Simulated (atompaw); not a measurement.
**Germanium: generating and testing a PAW (atompaw) potential**

Task: generate the file, and judge it by its logarithmic derivatives, its ghosts and its cutoff.

The numbers are computed with atompaw 4.2.0.5 (LDA (PW92), scalar-relativistic, spin-unpolarised reference atom).

### 1 The atom and the settings

Typed settings, in words:

| Item | Value |
| --- | --- |
| element | germanium (Ge, Z = 32) |
| type | PAW |
| frozen core | [Ar] |
| valence charge | 14 |
| reference configuration | 3d10 4s2 4p2 |
| partial waves | 4s (bound): rc 1.80 bohr; 4s channel at -0.1 Ry: rc 1.80 bohr; 4p (bound): rc 1.80 bohr; 4p channel at 0.6 Ry: rc 1.80 bohr; 3d (bound): rc 0.75 bohr; 3d channel at -1.25 Ry: rc 0.75 bohr |
| local potential | vpsmatchnc scheme with l = 3 at -0.5 Ry, radius 1.55 bohr |
| core correction | smooth core density matched at 1.65 bohr |
| augmentation charge | sinc compensation charge, radius 1.60 bohr; PAW radius 1.80 bohr; waves and projectors: custom rrkj gramschmidtortho |

An earlier all-electron run gives the scale for the radii.

All-electron outer shells of the reference configuration (LDA (PW92), scalar-relativistic, ld1.x):

```tsv
shell	level (eV)	outermost node (bohr)	outermost maximum (bohr)
3s	-167.74	0.26	0.54
3p	-115.39	0.23	0.54
3d	-29.56	–	0.50
4s	-11.95	0.77	1.73
4p	-4.05	0.82	2.19
```

### 2 Generating the potential

Ge.input

```
Ge 32
LDA-PW scalarrelativistic loggrid 1500 logderivrange -4 5 226
4 4 3 0 0 0
4 1 2
0 0 0
c
c
c
v
c
c
v
v
2
1.80 1.60 1.55 1.65
y
-0.1
n
y
0.6
n
y
-1.25
n
custom rrkj gramschmidtortho sinc
3 -0.5 vpsmatchnc
1.80
1.80
1.80
1.80
0.75
0.75
PWSCFOUT
UPFDX 0.0125d0 UPFXMIN -7.d0 UPFZMESH 32.d0
END
```

Started as:

```
atompaw < Ge.input > Ge.log
```

The output, the file Ge (summary file):

```text
 Completed calculations for Ge (AE)

 Exchange-correlation type: LDA, Perdew-Wang correlation

 Radial integration grid is logarithmic 
 r0 =   2.6318935E-04 h =   8.4220592E-03   n =      1500 rmax =   8.0000000E+01

 Scalar relativistic calculation

 AEatom converged in  43 iterations
   nz     =  32.00
   delta  =       4.382568072542E-15

 All Electron Orbital energies:         
  n  l      occupancy      energy
  1  0      2.0000000E+00 -8.0416016E+02
  2  0      2.0000000E+00 -1.0065256E+02
  3  0      2.0000000E+00 -1.2328589E+01
  4  0      2.0000000E+00 -8.7799026E-01
  2  1      6.0000000E+00 -8.8055422E+01
  3  1      6.0000000E+00 -8.4806829E+00
  4  1      2.0000000E+00 -2.9742864E-01
  3  2      1.0000000E+01 -2.1725778E+00

 Total energy
   Total                    :    -4191.79896394957086

 ---
 Completed calculations for Ge (SC)

 Exchange-correlation type: LDA, Perdew-Wang correlation

 Radial integration grid is logarithmic 
 r0 =   2.6318935E-04 h =   8.4220592E-03   n =      1500 rmax =   8.0000000E+01

 Scalar relativistic calculation

 SCatom converged in   4 iterations
   nz     =  32.00
   delta  =       1.056519818948E-16

 Valence Electron Orbital energies:         
  n  l      occupancy      energy
   4  0      2.0000000E+00 -8.7799026E-01
   4  1      2.0000000E+00 -2.9742864E-01
   3  2      1.0000000E+01 -2.1725778E+00

 Total energy
   Total                    :    -4191.79896396896220
   Valence                  :     -309.38973173125879

 PAW parameters: 
       lmax =            2
         rc =    1.8075235167146584     
        irc =         1050
   rc_shape =    1.6064562000644875     
    rc_vloc =    1.5532302349733869     
    rc_core =    1.6615057991121418     
   Vloc: VPS match (norm-conservation) with l= 3;e=  -5.0000E-01
   Projector type: RRKJ pseudization + Gram-Schmidt ortho.
   Sinc^2 compensation charge shape zeroed at   1.6065E+00

 Number of basis functions     6
 No.   n  nodes  l      Energy         Cp coeff         Occ
  1    4    3    0   -0.8779903E+00  0.1000000E+01  0.2000000E+01
  2  999    4    0   -0.1000000E+00  0.1181099E-02  0.0000000E+00
  3    4    2    1   -0.2974286E+00  0.1000000E+01  0.2000000E+01
  4  999    3    1    0.6000000E+00  0.3095698E-02  0.0000000E+00
  5    3    0    2   -0.2172578E+01  0.1000000E+01  0.1000000E+02
  6  999    1    2   -0.1250000E+01 -0.6649137E-03  0.0000000E+00

 Eigenvalues of overlap operator (in the basis of projectors):
    1        1.41810840E-01
    2        1.41933847E-01
    3        7.62354920E-01
    4        1.53458167E+00
    5        6.82391900E+00
    6        9.85717664E+00

 Orbital leakage outside PAW augmentation regions
   orb  is_core?  %out_of_sphere
   1 0    T           0.00
   2 0    T           0.00
   3 0    T           0.04
   4 0    F          60.12
   2 1    T           0.00
   3 1    T           0.14
   4 1    F          81.62
   3 2    F           2.00

 Summary of PAW energies
   Total valence energy     :   -309.38974438266757
   Smooth energy            :     98.85782962860489
   One center               :   -408.24757401127249
   Smooth kinetic           :    177.75685246949942
   Vloc energy              :    -68.90591521620240
   Smooth exch-corr         :    -18.81266429930972
   One-center xc            :   -134.21952582597163
```

It took 8 s on 1 thread of Intel Xeon Platinum 8488C, shared host.

All-electron and pseudo partial waves u(r) = r·R(r), from the program's wave files:

```
r (bohr)    4s AE   4s PS
   0.069   0.0396  0.0418
   0.138   0.2159  0.0837
   0.208   0.1165  0.1260
   0.277  -0.0780  0.1676
   0.346  -0.2426  0.2091
   0.415  -0.3334  0.2504
   0.485  -0.3498  0.2919
   0.554  -0.3080  0.3324
   0.623  -0.2277  0.3723
   0.692  -0.1255  0.4115
   0.762  -0.0119  0.4503
   0.831   0.1011  0.4875
   0.900   0.2093  0.5233
   0.969   0.3094  0.5576
   1.038   0.3994  0.5900
   1.108   0.4794  0.6208
   1.177   0.5470  0.6487
   1.246   0.6039  0.6741
   1.315   0.6505  0.6967
   1.385   0.6881  0.7164
   1.454   0.7165  0.7326
   1.523   0.7372  0.7453
   1.592   0.7510  0.7544
   1.662   0.7588  0.7598
   1.731   0.7611  0.7613
   1.800   0.7589  0.7589
```

### 3 Does it scatter like the atom?

Taken from the files of the generation run. The phase is arctan(r·u′/u) with u = r·R, unwrapped, with energies in Ry. A pole is an energy at which the radial function vanishes at the test radius. The pseudo phase is shifted by a multiple of π to meet the all-electron one at the reference energy. Levels narrower than the energy grid can be missing from the poles. The last column is the largest difference on the grid between −1 and +1 Ry.

| channel | radius (bohr) | reference (Ry) | poles AE | poles PS | window around the reference with phases within 0.05 rad (Ry) | largest difference near zero (rad) |
| --- | --- | --- | --- | --- | --- | --- |
| s | 1.81 | -0.88 | 3.48 | 3.47 | the whole range | 0.000 |
| p | 1.81 | -0.30 | none | 4.38 | below 4.4 | 0.000 |
| d | 1.81 | -2.17 | -1.98 | -1.98 | the whole range | 0.000 |

Phases (rad) along the scan:

```
E (Ry)    d AE    d PS    p AE    p PS
 -4.00   1.276   1.276   1.258   1.256
 -3.52   1.242   1.242   1.232   1.231
 -3.04   1.178   1.178   1.200   1.199
 -2.56   0.933   0.933   1.158   1.157
 -2.08  -1.447  -1.447   1.102   1.102
 -1.60  -1.747  -1.747   1.024   1.024
 -1.12  -1.829  -1.829   0.908   0.907
 -0.64  -1.885  -1.885   0.721   0.721
 -0.16  -1.939  -1.939   0.405   0.405
  0.32  -2.003  -2.003  -0.083  -0.083
  0.80  -2.087  -2.087  -0.594  -0.594
  1.28  -2.207  -2.207  -0.944  -0.944
  1.76  -2.396  -2.395  -1.151  -1.152
  2.24  -2.710  -2.709  -1.279  -1.281
  2.72  -3.193  -3.190  -1.365  -1.368
  3.20  -3.703  -3.700  -1.426  -1.433
  3.68  -4.055  -4.053  -1.473  -1.485
  4.16  -4.266  -4.264  -1.510  -1.538
  4.64  -4.397  -4.395  -1.541  -1.649
```

### 4 Plane-wave convergence, by spherical Bessel functions

This step uses the generator's waves and projectors in a separate script. Basis: spherical Bessel functions vanishing at 20 bohr, q² up to the cutoff; potential fixed at the reference.

All-electron valence levels (Ry): 4s -0.8780, 4p -0.2974, 3d -2.1726. The lowest levels of each channel (Ry) by cutoff; the last column sums, over occupied levels, occupation times the distance from the level at 400 Ry. A positive value at high cutoff is not a bound level.

```
cutoff (Ry)     s #1     s #2     p #1     d #1    f #1  Σ f·Δε (mRy)
          8  -0.8757  -0.0320  -0.2972   0.0540  0.1097       22270.4
         25  -2.0871  -0.8780  -0.2974   0.0492  0.1097       22217.8
         50  -8.1757  -0.8780  -0.2974  -0.1685  0.1097       20039.8
        100  -8.7805  -0.8780  -0.2975  -1.7150  0.1097        4575.0
        180  -8.7909  -0.8780  -0.2975  -2.1685  0.1097          39.9
        300  -8.7909  -0.8780  -0.2975  -2.1722  0.1097           2.8
        400  -8.7909  -0.8780  -0.2975  -2.1725  0.1097           0.0
```

The sum stays within 10 mRy from 300 Ry and within 1 mRy only somewhere over 300 Ry. The sum leaves out empty levels, which can need more. Ghost test: ghost state, bound below the all-electron valence or empty levels of the same l: s at -119.6 eV.

### 5 Outcome

| quantity | value |
| --- | --- |
| cutoffs for 10 and 1 mRy, occupied levels | 300 Ry and over 300 Ry |
| bound ghosts | s at -119.61 eV |
| largest phase difference near zero energy, channels read | 0.000 rad |
| lowest eigenvalue of the overlap (Bessel basis) | 0.260 (s) |
| share of valence orbitals outside the PAW sphere | 4s 60 %, 4p 82 %, 3d 2 % |
| UPF file | written |

What this shows: A bound ghost (s) makes it unfit for use: electrons can fall into a state that the atom doesn't have. It counts as very hard, with 300 Ry needed at the looser tolerance. The tighter tolerance needs over 300 Ry, and converged work needs a cutoff nearer that. The slowest occupied level is 3d: taken alone it needs 300 Ry to come within 1 mRy, against 10 Ry for 4s. Near zero energy the phases of the channels with partial waves agree within 0.001 rad. These are tests on the free atom; a crystal test is still owed.
